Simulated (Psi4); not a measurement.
**GaSiH4OF (SMILES [F][GaH][O][SiH3]) at HF/3-21G**

What is the energy change on altering one bond length of GaSiH4OF at HF/3-21G? 

The results are computed with Psi4 1.11.

2 further runs of the same task are left out: 1 that didn't finish, 1 set aside as unsound or not needed.

**1. The system as given**

GaSiH4OF: 8 atoms, total charge 0, spin state singlet. SMILES: `[F][GaH][O][SiH3]`. Geometry: relaxed at PBE0-D4/def2-TZVP. This is one conformer, not always the lowest.

Bond lengths: F1–Ga2 1.751 Å, Ga2–O3 1.763 Å, O3–Si4 1.639 Å, Ga2–H5 1.537 Å, Si4–H6 1.485 Å, Si4–H7 1.487 Å, Si4–H8 1.487 Å. Angles: F1–Ga2–O3 113.0°, Ga2–O3–Si4 138.2°, F1–Ga2–H5 121.9°, O3–Ga2–H5 125.1°, O3–Si4–H6 108.0°, O3–Si4–H7 111.0°, O3–Si4–H8 111.0°, H6–Si4–H7 109.1°, H6–Si4–H8 109.1°, H7–Si4–H8 108.7°.

**2. Energy and forces at HF/3-21G**

fgah4osi.xyz reads:

```xyz
8
FGaH4OSi
F      0.857100     1.472000     1.846200
Ga     1.323900     1.220200     0.177500
O      0.322200     0.024800    -0.644000
Si    -0.952800    -0.945800    -0.299100
H      2.493100     1.984200    -0.463100
H     -1.287500    -1.717200    -1.523200
H     -0.618600    -1.894300     0.796900
H     -2.137300    -0.143800     0.108800
```

job.py reads:

```python
import psi4

psi4.set_memory(2200000000)
psi4.set_num_threads(1)
psi4.core.set_output_file('output.dat', False)

with open('fgah4osi.xyz') as f:
    atoms = ''.join(f.readlines()[2:])
mol = psi4.geometry('0 1\n' + atoms + 'symmetry c1\nno_reorient\nno_com')

psi4.set_options({
    'basis': '3-21G',
    'reference': 'rhf',
    'puream': True,
    'e_convergence': 1e-09,
    'd_convergence': 1e-08,
    'scf_type': 'pk',
})

e, wfn = psi4.gradient("hf", molecule=mol, return_wfn=True)
psi4.oeprop(wfn, "MULLIKEN_CHARGES", "DIPOLE", "LOWDIN_CHARGES")
print('gradient / Eh bohr^-1')
print(e.np.round(6))
print(f'energy = {wfn.energy():.10f} Eh')
```

Launch:

```bash
$ python job.py
```

output.dat:

```text
[...]
  Running in c1 symmetry.
[...]
  Nuclear repulsion =  350.543607574192208
[...]
  Multiplicity = 1
[...]
  Nalpha       = 33
  Nbeta        = 33
[...]
    Number of basis functions: 61
[...]
   @RHF iter   1: -2376.73605964978560   -4.97808e+00   1.17124e-02 DIIS/ADIIS
[...]
   @RHF iter  11: -2377.04644782912237    4.54747e-13   4.45724e-09 DIIS
[...]
  @RHF Final Energy: -2377.04644782912237
   => Energetics <=
    Nuclear Repulsion Energy =            350.5436075741922082
    One-Electron Energy =               -4017.2888766103105809
    Two-Electron Energy =                1289.6988212069959445
    Total Energy =                      -2377.0464478291223713
[...]
  -Total Gradient:
     Atom            X                  Y                   Z
    ------   -----------------  -----------------  -----------------
       1       -0.008260351887     0.005082618861     0.031142679431
       2        0.022070586569     0.014884061587    -0.011077697010
       3       -0.030236572788    -0.035838296759    -0.024149897664
       4        0.013162384357     0.014354911121     0.007403044174
       5       -0.002303400752    -0.001943227578     0.000177423835
       6        0.002800529439     0.001592087332    -0.002142118921
       7        0.001638273898     0.000643346837    -0.000561604248
       8        0.001128551157     0.001224498878    -0.000791829595
[...]
 Multipole Moments:
 ------------------------------------------------------------------------------------
     Multipole            Electronic (a.u.)      Nuclear  (a.u.)        Total (a.u.)
 ------------------------------------------------------------------------------------
 L = 1.  Multiply by 2.5417464519 to convert [e a0] to [Debye]
 Dipole X            :        -68.5132118           68.8671002            0.3538885
 Dipole Y            :        -68.3790997           68.5220362            0.1429366
 Dipole Z            :        -22.5273461           22.1065831           -0.4207630
 Magnitude           :                                                    0.5680752
[...]
  Mulliken Charges: (a.u.)
   Center  Symbol    Alpha    Beta     Spin     Total
       1     F     4.76829  4.76829  0.00000 -0.53659
       2    GA    14.86290 14.86290  0.00000  1.27420
       3     O     4.50992  4.50992  0.00000 -1.01984
       4    SI     6.39399  6.39399  0.00000  1.21202
       5     H     0.59811  0.59811  0.00000 -0.19621
       6     H     0.61963  0.61963  0.00000 -0.23926
       7     H     0.62357  0.62357  0.00000 -0.24714
       8     H     0.62359  0.62359  0.00000 -0.24718
   Total alpha = 33.00000, Total beta = 33.00000, Total charge = -0.00000
[...]
```

The script printed:

```text
gradient / Eh bohr^-1
[[-0.00826   0.005083  0.031143]
 [ 0.022071  0.014884 -0.011078]
 [-0.030237 -0.035838 -0.02415 ]
 [ 0.013162  0.014355  0.007403]
 [-0.002303 -0.001943  0.000177]
 [ 0.002801  0.001592 -0.002142]
 [ 0.001638  0.000643 -0.000562]
 [ 0.001129  0.001224 -0.000792]]
energy = -2377.0464478291 Eh
```

Run time: 3.6 s. Hardware: 1 thread of AMD EPYC 7R43 (Zen 3), shared host; peak memory 0.22 GiB.

**3. The distorted shape: the energy at HF/3-21G**

calc.inp reads:

```
memory 2200 mb

molecule mol {
  0 1
  F
  Ga 1 r2
  O 2 r3 1 a3
  Si 3 r4 2 a4 1 d4
  H 2 r5 1 a5 3 d5
  H 4 r6 3 a6 2 d6
  H 4 r7 6 a7 3 d7
  H 4 r8 6 a8 7 d8

  r2 = 1.750961
  r3 = 1.762738
  a3 = 112.96489
  r4 = 1.885
  a4 = 138.20539
  d4 = 0.10221
  r5 = 1.536585
  a5 = 121.91538
  d5 = -179.97906
  r6 = 1.485094
  a6 = 108.02616
  d6 = 179.87469
  r7 = 1.487467
  a7 = 109.07157
  d7 = -120.71077
  r8 = 1.48749
  a8 = 109.06368
  d8 = -118.58404
  units angstrom
  symmetry c1
}

set globals {
  basis 3-21G
  puream true
  e_convergence 1e-09
  d_convergence 1e-08
  scf_type pk
}

energy_value, wavefunction = energy("hf", return_wfn=True)
oeprop(wavefunction, "LOWDIN_CHARGES", "WIBERG_LOWDIN_INDICES", "MULLIKEN_CHARGES")
```

Launch:

```bash
$ psi4 -n 1 calc.inp calc.out
```

calc.out:

```text
[...]
  Running in c1 symmetry.
[...]
  Nuclear repulsion =  338.897811889098875
[...]
  Multiplicity = 1
[...]
  Nalpha       = 33
  Nbeta        = 33
[...]
    Number of basis functions: 61
[...]
   @RHF iter   1: -2376.69982357747267   -5.21222e+00   1.17658e-02 ADIIS/DIIS
[...]
   @RHF iter  12: -2377.02553796348911    9.09495e-13   2.95055e-09 DIIS
[...]
    Orbital Energies [Eh]
    ---------------------
    Doubly Occupied:
       1A   -376.477367     2A    -68.347425     3A    -48.005334
       4A    -42.266164     5A    -42.263521     6A    -42.263344
       7A    -26.071782     8A    -20.422478     9A     -6.386333
      10A     -6.148740    11A     -4.464497    12A     -4.459329
      13A     -4.458466    14A     -4.245549    15A     -4.245489
      16A     -4.243133    17A     -1.480944    18A     -1.251201
      19A     -1.144214    20A     -1.143037    21A     -1.142432
      22A     -1.138243    23A     -1.119755    24A     -0.736821
      25A     -0.623305    26A     -0.569795    27A     -0.560603
      28A     -0.541062    29A     -0.515730    30A     -0.512561
      31A     -0.471980    32A     -0.442261    33A     -0.441782
[...]
  @RHF Final Energy: -2377.02553796348911
   => Energetics <=
    Nuclear Repulsion Energy =            338.8978118890988753
    One-Electron Energy =               -3994.6373545395285873
    Two-Electron Energy =                1278.7140046869408252
    Total Energy =                      -2377.0255379634891142
[...]
 Multipole Moments:
 ------------------------------------------------------------------------------------
     Multipole            Electronic (a.u.)      Nuclear  (a.u.)        Total (a.u.)
 ------------------------------------------------------------------------------------
 L = 1.  Multiply by 2.5417464519 to convert [e a0] to [Debye]
 Dipole X            :         -0.0086064            0.0097141            0.0011076
 Dipole Y            :         13.2698798          -13.4034626           -0.1335828
 Dipole Z            :         -1.2692590            1.6885002            0.4192413
 Magnitude           :                                                    0.4400100
[...]
  Mulliken Charges: (a.u.)
   Center  Symbol    Alpha    Beta     Spin     Total
       1     F     4.77165  4.77165  0.00000 -0.54330
       2    GA    14.87984 14.87984  0.00000  1.24032
       3     O     4.46733  4.46733  0.00000 -0.93467
       4    SI     6.45116  6.45116  0.00000  1.09768
       5     H     0.60174  0.60174  0.00000 -0.20347
       6     H     0.60787  0.60787  0.00000 -0.21573
       7     H     0.61020  0.61020  0.00000 -0.22039
       8     H     0.61021  0.61021  0.00000 -0.22043
   Total alpha = 33.00000, Total beta = 33.00000, Total charge = -0.00000
[...]
```

Run time: 2.5 s. Hardware: 1 thread of AMD EPYC 7R43 (Zen 3), shared host; peak memory 0.22 GiB.

**4. Outcome**

At HF/3-21G:

| quantity | value |
| --- | --- |
| first shape: total energy | -2377.04645 Eh |
| first shape: dipole moment | 1.44 D |
| first shape: HOMO energy | -12.02 eV |
| first shape: LUMO energy | 1.76 eV |
| first shape: HOMO–LUMO gap | 13.78 eV |
| first shape: largest force on an atom | 2.712 eV/Å |
| distorted shape: total energy | -2377.02554 Eh |
| distorted shape: dipole moment | 1.12 D |
| distorted shape: HOMO energy | -12.02 eV |
| distorted shape: LUMO energy | 2.06 eV |
| distorted shape: HOMO–LUMO gap | 14.08 eV |
| energy change with the O3–Si4 bond stretched from 1.639 to 1.885 Å | 0.569 eV |

What this shows: With the O3–Si4 bond stretched from 1.639 to 1.885 Å the energy rises by 0.57 eV (13.1 kcal/mol). The first shape isn't relaxed at this level, so the change isn't measured from a minimum. The largest force (first shape) is 2.71 eV/Å: the shape isn't a stationary point for this species at this level.
